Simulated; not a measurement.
From input file to script: CH5BFNSi, SMILES FCB1N[SiH2]1.

```yaml
crystal:
  periodic: [false, false, false]
  atoms:
    - { symbol: F, position_ang: [-1.032, 1.6062, 1.5023] }
    - { symbol: C, position_ang: [-0.0093, 0.7838, 1.5666] }
    - { symbol: B, position_ang: [-0.0081, -0.1315, 0.2644] }
    - { symbol: "N", position_ang: [-0.5791, -1.2021, -0.5813] }
    - { symbol: Si, position_ang: [0.221, -0.2398, -1.7277] }
    - { symbol: H, position_ang: [0.9354, 1.3865, 1.6248] }
    - { symbol: H, position_ang: [-0.0782, 0.154, 2.4756] }
    - { symbol: H, position_ang: [-0.0608, -2.0707, -0.449] }
    - { symbol: H, position_ang: [-0.6978, 0.6128, -2.4602] }
basis:
  gaussian:
    orbitals: def2-TZVP
hamiltonian:
  xc: cam_b3lyp
output:
  forces: true
```

`ch5bfnsi.py`:
```python
"""Single point of CH5BFNSi in a Gaussian basis."""

import dft
import numpy as np

geometry_ang = [
    ("F", (-1.032, 1.6062, 1.5023)),
    ("C", (-0.0093, 0.7838, 1.5666)),
    ("B", (-0.0081, -0.1315, 0.2644)),
    ("N", (-0.5791, -1.2021, -0.5813)),
    ("Si", (0.221, -0.2398, -1.7277)),
    ("H", (0.9354, 1.3865, 1.6248)),
    ("H", (-0.0782, 0.154, 2.4756)),
    ("H", (-0.0608, -2.0707, -0.449)),
    ("H", (-0.6978, 0.6128, -2.4602)),
]
geometry = dft.Crystal.molecule()
for symbol, xyz in geometry_ang:
    geometry = geometry.atom(symbol, xyz)

calculation = (
    geometry.calculation()
    .basis(gaussian="def2-TZVP")
    .functional("cam_b3lyp")
    .forces()
)
summary = calculation.session().plan(threads=1).execute().report

print(f"E = {summary['free_energy_ev']:.6f} eV = {summary['free_energy_ev'] / 27.211386246:.7f} Ha")
print("converged:", summary["converged"], " doubts:", summary["published_state_doubts"] or "none")

state = summary["mean_field"]["state"]
print(f"mean field: {state['energy']['hartree']:.7f} Ha, <S^2> = {abs(state['spin_squared']):.4f}, stability: {state.get('stability', {}).get('kind')}")

symbols = [site.symbol for site in geometry.cartesian_sites]
forces = np.array(summary["forces_ev_ang"])
print("largest force", round(float(np.linalg.norm(forces, axis=1).max()), 4), "eV/A, rms", round(float(np.sqrt((forces ** 2).mean())), 4))

charges = summary["charge_distribution"]
dipole = np.array(charges["dipole_moment_e_ang"]) * 4.803205
print("dipole (D): {:.3f} {:.3f} {:.3f}, length {:.3f}".format(*dipole, np.linalg.norm(dipole)))
print("atom  Mulliken   Lowdin")
for symbol, m, l in zip(symbols, charges["mulliken_charges_e"], charges["lowdin_charges_e"]):
    print(f"{symbol:4s} {m:9.3f} {l:8.3f}")
```

```console
$ python ch5bfnsi.py
E = -13860.141394 eV = -509.3508015 Ha
converged: True  doubts: none
mean field: -509.3508015 Ha, <S^2> = 0.7500, stability: minimum
largest force 4.0459 eV/A, rms 1.4474
dipole (D): 1.846 -1.860 0.928, length 2.780
atom  Mulliken   Lowdin
F       -0.207    0.573
C        0.113   -0.448
B       -0.030   -1.093
N       -0.283    0.467
Si       0.012    0.075
H        0.110    0.120
H        0.088    0.112
H        0.227    0.152
H       -0.030    0.041
```

Caveats:
- The input holds a mistake (an atom is missing), so what it prints is no property of CH5BFNSi.
- The geometry is a force-field or estimated start, not a minimum of this method, and the basis set is short of its limit.
- The Löwdin charges here are taken after orthogonalising the functions within each atom; they differ from plain Löwdin charges, and their signs can be unphysical.
- Hardware and time: 25 s on 1 thread of Arm Neoverse V1, with other jobs on the host, peak memory 0.66 GiB.

(Lines on the test bed's own set-up are left out of the output.)
